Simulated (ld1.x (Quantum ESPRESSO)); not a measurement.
# A TM potential for nickel, from input to tests

Aim: build the potential from the settings below, then test how well it stands in for the atom: other configurations, scattering, ghost states and the plane-wave cutoff that it needs.

Program: ld1.x (Quantum ESPRESSO) 7.5. Reference atom: PBEsol, scalar-relativistic, spherical and spin-unpolarised. All values are calculated.

## 1. Starting point

The settings as typed:

| Property | Result |
| --- | --- |
| element | nickel (Ni, Z = 28) |
| type | norm-conserving Troullier–Martins (Kleinman–Bylander form) |
| frozen core | [Ar] |
| valence charge | 10 |
| reference configuration | 3d8 4s2 4p0 |
| partial waves | 4p (bound, empty): rc 2.60 bohr; 3d (bound): rc 1.35 bohr; 4s (bound): rc 1.70 bohr |
| local potential | the s channel |
| core correction | a·sin(br)/r model core inside 0.70 bohr |

The outer shells as boxes (Hund's rule for the drawing; the calculation is spin-unpolarised):

```
[Ar] core
3d [↑↓][↑↓][↑↓][↑ ][↑ ]
4s [↑↓]
4p [  ][  ][  ]
```

The nodes and maxima of the atom's own shells, from an earlier all-electron run, set the scale for the radii.

All-electron outer shells of the reference configuration (PBEsol, scalar-relativistic, ld1.x):

```tsv
shell	level (eV)	outermost node (bohr)	outermost maximum (bohr)
3s	-110.78	0.30	0.64
3p	-71.25	0.27	0.65
3d	-8.90	–	0.63
4s	-5.66	0.92	2.24
4p	-1.19	1.00	3.14
```

## 2. The generation run

Ni.in

```
 &input
   title='Ni', zed=28., rel=1, dft='PBESOL', iswitch=3,
   config='[Ar] 3d8 4s2 4p0',
   nld=3, rlderiv=2.85, eminld=-3.0, emaxld=5.0, deld=0.02
 /
 &inputp
   pseudotype=2, tm=.true., lloc=0,
   nlcc=.true., rcore=0.70,
   file_pseudopw='Ni.UPF', file_wfcaegen='ae.wfc', file_wfcncgen='nc.wfc', file_beta='beta', file_chi='chi'
 /
3
4P  2  1   0.00   0.00  2.60  2.60  0.0
3D  3  2   8.00   0.00  1.35  1.35  0.0
4S  1  0   2.00   0.00  1.70  1.70  0.0
 &test
   configts(1)='3d8 4s2 4p0'
 /
```

Started as:

```console
$ ld1.x < Ni.in > Ni.out
```

What the program wrote to Ni.out (without the banner and most projector matrices):

```text
     Program LD1 v.7.5
     --------------------------- All-electron run ----------------------------

     Ni
     scalar relativistic calculation

     atomic number is 28.00
     dft =PBESOL   lsd =0 sic =0 latt =0  beta=0.20 tr2=1.0E-14
     Exchange-correlation= PBESOL
                           (   1   4  10   8   0   0   0)
     mesh =1195 r(mesh) =  98.77016 a.u. xmin = -7.00 dx = 0.01250
     1 Ry =  13.60569312 eV, c = 137.03599908

     n l     nl                  e(Ry)          e(Ha)          e(eV)
     1 0     1S 1( 2.00)      -603.0081      -301.5041     -8204.3437
     2 0     2S 1( 2.00)       -72.0919       -36.0459      -980.8602
     2 1     2P 1( 6.00)       -62.0452       -31.0226      -844.1684
     3 0     3S 1( 2.00)        -8.1420        -4.0710      -110.7772
     3 1     3P 1( 6.00)        -5.2371        -2.6186       -71.2545
     3 2     3D 1( 8.00)        -0.6542        -0.3271        -8.9004
     4 0     4S 1( 2.00)        -0.4162        -0.2081        -5.6621
     4 1     4P 1( 0.00)        -0.0876        -0.0438        -1.1922

     final scf error:  5.1E-15 reached in  39 iterations

     Etot =   -3038.473244 Ry,   -1519.236622 Ha,  -41340.534517 eV

     Ekin =    3080.334450 Ry,    1540.167225 Ha,   41910.085242 eV
     Encl =   -7295.645835 Ry,   -3647.822917 Ha,  -99262.318363 eV
     Eh   =    1300.641018 Ry,     650.320509 Ha,   17696.122551 eV
     Exc  =    -123.802877 Ry,     -61.901438 Ha,   -1684.423945 eV

     normalization and overlap integrals

     s(1S/1S) =  1.000000  <r> =   0.0541  <r2> =    0.0039  r(max) =   0.0353
     s(2S/2S) =  1.000000  <r> =   0.2451  <r2> =    0.0709  r(max) =   0.2055
     s(2P/2P) =  1.000000  <r> =   0.2154  <r2> =    0.0570  r(max) =   0.1641
     s(3S/3S) =  1.000000  <r> =   0.7406  <r2> =    0.6339  r(max) =   0.6410
     s(3P/3P) =  1.000000  <r> =   0.7790  <r2> =    0.7171  r(max) =   0.6491
     s(3D/3D) =  1.000000  <r> =   1.0113  <r2> =    1.3894  r(max) =   0.6252
     s(4S/4S) =  1.000000  <r> =   2.7945  <r2> =    9.1358  r(max) =   2.2374
     s(4P/4P) =  1.000000  <r> =   4.3319  <r2> =   22.9842  r(max) =   3.1355

     ------------------------ End of All-electron run ------------------------

     --------------------- Generating NC pseudopotential ---------------------

      Generating local pot.: lloc=0, matching radius rcloc =   1.7000

      Computing core charge for nlcc:

       r > 0.71 : true rho core
       r < 0.71 : rho core = a sin(br)/r    a=  21.66  b=   3.17

      Integrated core pseudo-charge :   8.98

      Wfc   4P  rcut= 2.632  Using Troullier-Martins method

      Wfc   3D  rcut= 1.340  Using Troullier-Martins method

     ------------------- End of pseudopotential generation -------------------

     [... the all-electron block is printed once more ...]


     Computing logarithmic derivative in   2.85498
     Computing logarithmic derivative in   2.85498
     Computing the partial wave expansion
       no projector for channel:   0
     R is outside the sphere for l=    1 j= 0.00
     R is outside the sphere for l=    2 j= 0.00

     ---------------------- Testing the pseudopotential ----------------------

     Ni
     scalar relativistic calculation

     atomic number is 28.00   valence charge is 10.00
     dft =PBESOL   lsd =0 sic =0 latt =0  beta=0.20 tr2=1.0E-14
     mesh =1195 r(mesh) =  98.77016 xmin = -7.00 dx = 0.01250

     n l     nl             e AE (Ry)        e PS (Ry)    De AE-PS (Ry)
     3 2     3D   1( 8.00)       -0.65417       -0.65418        0.00001
     1 0     4S   1( 2.00)       -0.41616       -0.41616       -0.00000
     2 1     4P   1( 0.00)       -0.08762       -0.08762       -0.00000

     eps = 7.6E-16  iter = 10

     Etot =   -3038.473244 Ry,   -1519.236622 Ha,  -41340.534517 eV
     Etotps =   -93.701805 Ry,     -46.850903 Ha,   -1274.878006 eV

     Ekin =     113.366971 Ry,      56.683485 Ha,    1542.436216 eV
     Encl =    -118.224494 Ry,     -59.112247 Ha,   -1608.526191 eV
     Ehrt =      72.237688 Ry,      36.118844 Ha,     982.843811 eV
     Ecxc =     -35.621435 Ry,     -17.810718 Ha,    -484.654314 eV
     (Ecc =     -17.264846 Ry,      -8.632423 Ha,    -234.900198 eV)
     Epseu=    -125.460534 Ry,     -62.730267 Ha,   -1706.977527 eV

     ---------------------- End of pseudopotential test ----------------------
```

Wall time 1.5 s (1 thread of Neoverse-V1, shared host). (Generation and the later configuration tests together.)

Partial waves on a coarse radial grid (AE all-electron, PS pseudo):

```
r (bohr)   3d AE   3d PS    4p AE   4p PS
   0.130  0.1641  0.0375   0.0992  0.0020
   0.260  0.5310  0.2502   0.0055  0.0081
   0.390  0.8133  0.6188  -0.1127  0.0182
   0.520  0.9519  0.9488  -0.1660  0.0323
   0.650  0.9801  1.0857  -0.1579  0.0504
   0.780  0.9443  1.0440  -0.1124  0.0725
   0.910  0.8778  0.9277  -0.0492  0.0984
   1.040  0.7999  0.8133   0.0196  0.1280
   1.170  0.7207  0.7219   0.0872  0.1607
   1.300  0.6453  0.6453   0.1503  0.1960
   1.430  0.5758  0.5758   0.2074  0.2329
   1.560  0.5130  0.5130   0.2581  0.2705
   1.690  0.4567  0.4567   0.3026  0.3073
   1.820  0.4067  0.4067   0.3411  0.3422
   1.950  0.3623  0.3623   0.3742  0.3739
   2.080  0.3230  0.3230   0.4022  0.4018
   2.210  0.2881  0.2881   0.4256  0.4254
   2.340  0.2572  0.2572   0.4448  0.4448
   2.470  0.2296  0.2296   0.4603  0.4603
   2.600  0.2052  0.2052   0.4723  0.4723
   2.730  0.1834  0.1834   0.4812  0.4812
   2.860  0.1640  0.1640   0.4874  0.4874
   2.990  0.1467  0.1467   0.4911  0.4911
   3.120  0.1312  0.1312   0.4926  0.4926
   3.250  0.1174  0.1174   0.4921  0.4921
   3.380  0.1050  0.1050   0.4899  0.4899
```

## 3. Transferability test

Ni.test.in

```
 &input
   title='Ni', zed=28., rel=1, dft='PBESOL', iswitch=2,
   config='[Ar] 3d8 4s2 4p0'
 /
 &test
   file_pseudo='Ni.UPF', nconf=8,
   configts(1)='3d8 4s2 4p0',
   configts(2)='3d8 4s1 4p0',
   configts(3)='3d8 4s0 4p0',
   configts(4)='3d7 4s0 4p0',
   configts(5)='3d9 4s1 4p0',
   configts(6)='3d7 4s2 4p1',
   configts(7)='3d8 4s0 4p1',
   configts(8)='3d8 4s1 4p1'
 /
```

Started as:

```console
$ ld1.x < Ni.test.in > Ni.test.out
```

Ni.test.out, the pseudopotential blocks:

```text
     ---------------------- Testing the pseudopotential ----------------------

     Ni
     scalar relativistic calculation

     atomic number is 28.00   valence charge is 10.00
     dft =PBESOL   lsd =0 sic =0 latt =0  beta=0.20 tr2=1.0E-14
     mesh =1195 r(mesh) =  98.77016 xmin = -7.00 dx = 0.01250

     n l     nl             e AE (Ry)        e PS (Ry)    De AE-PS (Ry)
     3 2     3D   1( 8.00)       -0.65417       -0.65418        0.00001
     1 0     4S   1( 2.00)       -0.41616       -0.41616       -0.00000
     2 1     4P   1( 0.00)       -0.08762       -0.08762       -0.00000

     eps = 7.9E-16  iter = 10

     Etot =   -3038.473244 Ry,   -1519.236622 Ha,  -41340.534517 eV
     Etotps =   -93.701805 Ry,     -46.850903 Ha,   -1274.878007 eV

     Ekin =     113.366971 Ry,      56.683485 Ha,    1542.436215 eV
     Encl =    -118.224494 Ry,     -59.112247 Ha,   -1608.526191 eV
     Ehrt =      72.237688 Ry,      36.118844 Ha,     982.843811 eV
     Ecxc =     -35.621435 Ry,     -17.810718 Ha,    -484.654314 eV
     (Ecc =     -17.264846 Ry,      -8.632423 Ha,    -234.900198 eV)
     Epseu=    -125.460534 Ry,     -62.730267 Ha,   -1706.977527 eV

     ---------------------- End of pseudopotential test ----------------------

     ---------------------- Testing the pseudopotential ----------------------

     Ni
     [...]
     n l     nl             e AE (Ry)        e PS (Ry)    De AE-PS (Ry)
     3 2     3D   1( 8.00)       -1.31961       -1.31506       -0.00455
     1 0     4S   1( 1.00)       -0.96845       -0.96962        0.00118
     2 1     4P   1( 0.00)       -0.55314       -0.55400        0.00087

     eps = 1.3E-15  iter =  9

     Etot =   -3037.787020 Ry,   -1518.893510 Ha,  -41331.197968 eV
     Etotps =   -93.015062 Ry,     -46.507531 Ha,   -1265.534383 eV
     dEtot_ae =       0.686224 Ry
     dEtot_ps =       0.686744 Ry,   Delta E=      -0.000520 Ry

     [...]
     ---------------------- End of pseudopotential test ----------------------

     ---------------------- Testing the pseudopotential ----------------------

     Ni
     [...]
     n l     nl             e AE (Ry)        e PS (Ry)    De AE-PS (Ry)
     3 2     3D   1( 8.00)       -2.08291       -2.07542       -0.00749  !
     1 0     4S   1( 0.00)       -1.57641       -1.58146        0.00505  !
     2 1     4P   1( 0.00)       -1.08772       -1.09194        0.00421

     eps = 2.0E-16  iter = 11

     Etot =   -3036.518386 Ry,   -1518.259193 Ha,  -41313.937317 eV
     Etotps =   -91.743525 Ry,     -45.871762 Ha,   -1248.234244 eV
     dEtot_ae =       1.954858 Ry
     dEtot_ps =       1.958280 Ry,   Delta E=      -0.003422 Ry

     [...]
     ---------------------- End of pseudopotential test ----------------------

     ---------------------- Testing the pseudopotential ----------------------

     Ni
     [...]
     n l     nl             e AE (Ry)        e PS (Ry)    De AE-PS (Ry)
     3 2     3D   1( 7.00)       -3.45662       -3.53008        0.07347  !
     1 0     4S   1( 0.00)       -2.43992       -2.45467        0.01475  !
     2 1     4P   1( 0.00)       -1.84973       -1.85092        0.00119

     eps = 1.4E-15  iter =  9

     Etot =   -3033.766837 Ry,   -1516.883419 Ha,  -41276.500594 eV
     Etotps =   -88.962513 Ry,     -44.481257 Ha,   -1210.396658 eV
     dEtot_ae =       4.706407 Ry
     dEtot_ps =       4.739292 Ry,   Delta E=      -0.032885 Ry

     [...]
     ---------------------- End of pseudopotential test ----------------------

     ---------------------- Testing the pseudopotential ----------------------

     Ni
     [...]
     n l     nl             e AE (Ry)        e PS (Ry)    De AE-PS (Ry)
     3 2     3D   1( 9.00)       -0.34286       -0.32008       -0.02278  !
     1 0     4S   1( 1.00)       -0.33024       -0.33844        0.00820  !
     2 1     4P   1( 0.00)       -0.05116       -0.05492        0.00376

     eps = 9.0E-16  iter = 12

     Etot =   -3038.591457 Ry,   -1519.295729 Ha,  -41342.142892 eV
     Etotps =   -93.801535 Ry,     -46.900768 Ha,   -1276.234906 eV
     dEtot_ae =      -0.118213 Ry
     dEtot_ps =      -0.099730 Ry,   Delta E=      -0.018483 Ry

     [...]
     ---------------------- End of pseudopotential test ----------------------

     ---------------------- Testing the pseudopotential ----------------------

     Ni
     [...]
     n l     nl             e AE (Ry)        e PS (Ry)    De AE-PS (Ry)
     3 2     3D   1( 7.00)       -1.19199       -1.25801        0.06602  !
     1 0     4S   1( 2.00)       -0.59447       -0.59388       -0.00059
     2 1     4P   1( 1.00)       -0.19200       -0.18924       -0.00276

     eps = 7.0E-15  iter = 23

     Etot =   -3037.695744 Ry,   -1518.847872 Ha,  -41329.956093 eV
     Etotps =   -92.893370 Ry,     -46.446685 Ha,   -1263.878680 eV
     dEtot_ae =       0.777500 Ry
     dEtot_ps =       0.808436 Ry,   Delta E=      -0.030936 Ry

     [...]
     ---------------------- End of pseudopotential test ----------------------

     ---------------------- Testing the pseudopotential ----------------------

     Ni
     [...]
     n l     nl             e AE (Ry)        e PS (Ry)    De AE-PS (Ry)
     3 2     3D   1( 8.00)       -1.43640       -1.43326       -0.00314
     1 0     4S   1( 0.00)       -1.04082       -1.04253        0.00171
     2 1     4P   1( 1.00)       -0.61650       -0.61749        0.00099

     eps = 7.4E-16  iter =  9

     Etot =   -3037.367138 Ry,   -1518.683569 Ha,  -41325.485179 eV
     Etotps =   -92.594644 Ry,     -46.297322 Ha,   -1259.814305 eV
     dEtot_ae =       1.106106 Ry
     dEtot_ps =       1.107162 Ry,   Delta E=      -0.001056 Ry

     [...]
     ---------------------- End of pseudopotential test ----------------------

     ---------------------- Testing the pseudopotential ----------------------

     Ni
     [...]
     n l     nl             e AE (Ry)        e PS (Ry)    De AE-PS (Ry)
     3 2     3D   1( 8.00)       -0.79571       -0.79482       -0.00089
     1 0     4S   1( 1.00)       -0.50666       -0.50694        0.00028
     2 1     4P   1( 1.00)       -0.15516       -0.15520        0.00004

     eps = 4.7E-15  iter = 18

     Etot =   -3038.132919 Ry,   -1519.066460 Ha,  -41335.904168 eV
     Etotps =   -93.361330 Ry,     -46.680665 Ha,   -1270.245601 eV
     dEtot_ae =       0.340324 Ry
     dEtot_ps =       0.340476 Ry,   Delta E=      -0.000151 Ry

     [...]
     ---------------------- End of pseudopotential test ----------------------
```

Excitation and ionisation energies from 3d8 4s2 4p0, with the error of the potential.

| valence configuration | charge | ΔE all-electron (eV) | error AE − PS (meV) |
| --- | --- | --- | --- |
| 3d8 4s1 4p0 | +1 | 9.337 | -7.1 |
| 3d8 4s0 4p0 | +2 | 26.597 | -47 |
| 3d7 4s0 4p0 | +3 | 64.034 | -447 |
| 3d9 4s1 4p0 | 0 | -1.608 | -251 |
| 3d7 4s2 4p1 | 0 | 10.578 | -421 |
| 3d8 4s0 4p1 | +1 | 15.049 | -14 |
| 3d8 4s1 4p1 | 0 | 4.630 | -2.1 |

## 4. Logarithmic derivatives

Taken from the files of the generation run. The phase is arctan(r·u′/u) with u = r·R, unwrapped, with energies in Ry. A pole is an energy at which the radial function vanishes at the test radius. The pseudo phase is shifted by a multiple of π to meet the all-electron one at the reference energy. Levels narrower than the energy grid can be missing from the poles. The last column is the largest difference on the grid between −1 and +1 Ry.

```tsv
channel	radius (bohr)	reference (Ry)	poles AE	poles PS	window around the reference with phases within 0.05 rad (Ry)	largest difference near zero (rad)
s	2.85	-0.42	0.68	0.66	below 2.1	0.006
p	2.85	-0.09	1.59	1.58	below 4.0	0.001
d	2.85	-0.65	-0.60, 3.25	-0.60, 3.96	below 0.5	0.127
```

Phases (rad) along the scan:

```
E (Ry)    d AE    d PS    s AE    s PS
 -3.00   1.375   1.375   1.337   1.336
 -2.52   1.358   1.358   1.305   1.305
 -2.04   1.335   1.336   1.257   1.256
 -1.56   1.301   1.303   1.170   1.169
 -1.08   1.230   1.233   0.955   0.954
 -0.60  -1.570  -1.568   0.024   0.023
 -0.12  -1.905  -1.895  -1.201  -1.202
  0.36  -2.070  -2.038  -1.486  -1.488
  0.84  -2.453  -2.326  -1.603  -1.608
  1.32  -3.547  -3.139  -1.682  -1.694
  1.80  -4.289  -4.075  -1.760  -1.785
  2.28  -4.528  -4.415  -1.865  -1.936
  2.76  -4.640  -4.558  -2.066  -2.363
  3.24  -4.711  -4.637  -2.663  -3.759
  3.72  -4.769  -4.690  -3.858  -4.373
  4.20  -4.826  -4.732  -4.326  -4.549
  4.68  -4.899  -4.769  -4.491  -4.636
```

## 5. Cutoff and ghost test in a Bessel basis

This step uses the generator's waves and projectors in a separate script. Basis: spherical Bessel functions vanishing at 20 bohr, q² up to the cutoff; potential fixed at the reference.

All-electron valence levels (Ry): 4p -0.0876, 3d -0.6542, 4s -0.4162. The lowest levels of each channel (Ry) by cutoff; the last column sums, over occupied levels, occupation times the distance from the level at 400 Ry. A positive value at high cutoff is not a bound level.

```
cutoff (Ry)     p #1     d #1     s #1    f #1  Σ f·Δε (mRy)
          8  -0.0868   0.0641  -0.4086  0.1135        5761.7
         15  -0.0876   0.0641  -0.4106  0.1135        5757.7
         25  -0.0876   0.0641  -0.4150  0.1135        5748.5
         40  -0.0876   0.0639  -0.4157  0.1135        5745.1
         55  -0.0876   0.0616  -0.4161  0.1135        5726.3
         80  -0.0876  -0.4103  -0.4161  0.1135        1951.3
        110  -0.0876  -0.6359  -0.4162  0.1135         145.9
        140  -0.0876  -0.6535  -0.4162  0.1135           5.5
        160  -0.0876  -0.6538  -0.4162  0.1135           2.7
        230  -0.0876  -0.6540  -0.4162  0.1135           1.1
        260  -0.0876  -0.6541  -0.4162  0.1135           0.4
        350  -0.0876  -0.6542  -0.4162  0.1135           0.0
        400  -0.0876  -0.6542  -0.4162  0.1135           0.0
```

The sum stays within 10 mRy from 140 Ry and within 1 mRy from 260 Ry. The sum leaves out empty levels, which can need more. Ghost test: no level below the all-electron spectrum of its channel (p, d, s, f tested).

## 6. Results

| quantity | value |
| --- | --- |
| cutoffs for 10 and 1 mRy, occupied levels | 140 Ry and 260 Ry |
| bound ghosts | none found |
| largest test error (AE − PS) | -447 meV, for 3d7 4s0 4p0 |
| largest phase difference near zero energy, channels read | 0.127 rad |

What this shows: By total energies transferability is poor: the largest error is 447 meV on 64.0 eV, for 3d7 4s0 4p0. That test lies far up in energy; among those under 40 eV, nearer to bonding, the largest error is 421 meV. The potential is very hard: the looser tolerance needs 140 Ry. The slowest occupied level is 3d: taken alone it needs 140 Ry to come within 1 mRy, against 30 Ry for 4s. The Bessel-basis test finds no level below the valence levels. These are tests on the free atom; a crystal test is still owed.
